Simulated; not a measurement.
# ThF2 (MoSi2 type): equation of state

Method: DFT PBEsol, scalar-relativistic, plane waves, PAW.

## 1. Starting point

The structure is tetragonal, space group I4/mmm (No. 139). The conventional cell has a = 3.558 Å, b = 3.558 Å, c = 7.435 Å, α = 90.00°, β = 90.00°, γ = 90.00°. Th (site symmetry 4/mmm) has 2 F at 2.35 Å as nearest neighbours. F (site symmetry 4mm) is surrounded by 1 Th at 2.35 Å.

As a file:

```
Th F
1.0
    -1.77892    1.77892    3.71762
     1.77892   -1.77892    3.71762
     1.77892    1.77892   -3.71762
Th F
1 2
Direct
  0.00000 0.00000 0.00000
  0.31670 0.31670 0.00000
  0.68330 0.68330 0.00000
```

This cell comes from an earlier session at PBEsol: 15.686 Å³/atom at -0.07 GPa, on a 12×12×12 mesh.

Volume factors to run: 0.980, 1.020, 0.960, 1.040.

## 2. Volume × 0.980

File input.yaml:

```yaml
crystal:
  lattice:
    - [-1.7669838036, 1.7669838036, 3.6926714241]
    - [1.7669838036, -1.7669838036, 3.6926714241]
    - [1.7669838036, 1.7669838036, -3.6926714241]
  atoms:
    - { symbol: Th, position: [0.0, 0.0, 0.0] }
    - { symbol: F, position: [0.3166996504, 0.3166996504, 0.0] }
    - { symbol: F, position: [0.6833003496, 0.6833003496, 0.0] }
basis:
  ecutwfc: 420
  ecutrho_ratio: 4
kpoints:
  mp_grid: { grid: [12, 12, 12] }
hamiltonian:
  xc: pbesol
scf:
  occupations: { method: gaussian, width: 0.05 }
output:
  forces: true
  stress: true
  eigenvalues: true
relax:
  f_tol: 0.01
  max_steps: 40
  cell: { stress_tol: 0.1, fix: [volume] }
```

**Question.** How long does this run take on 4 threads of an x86-64 CPU, shared host, and how much memory does it need?

About 17 s, with a peak of 0.5 GiB.
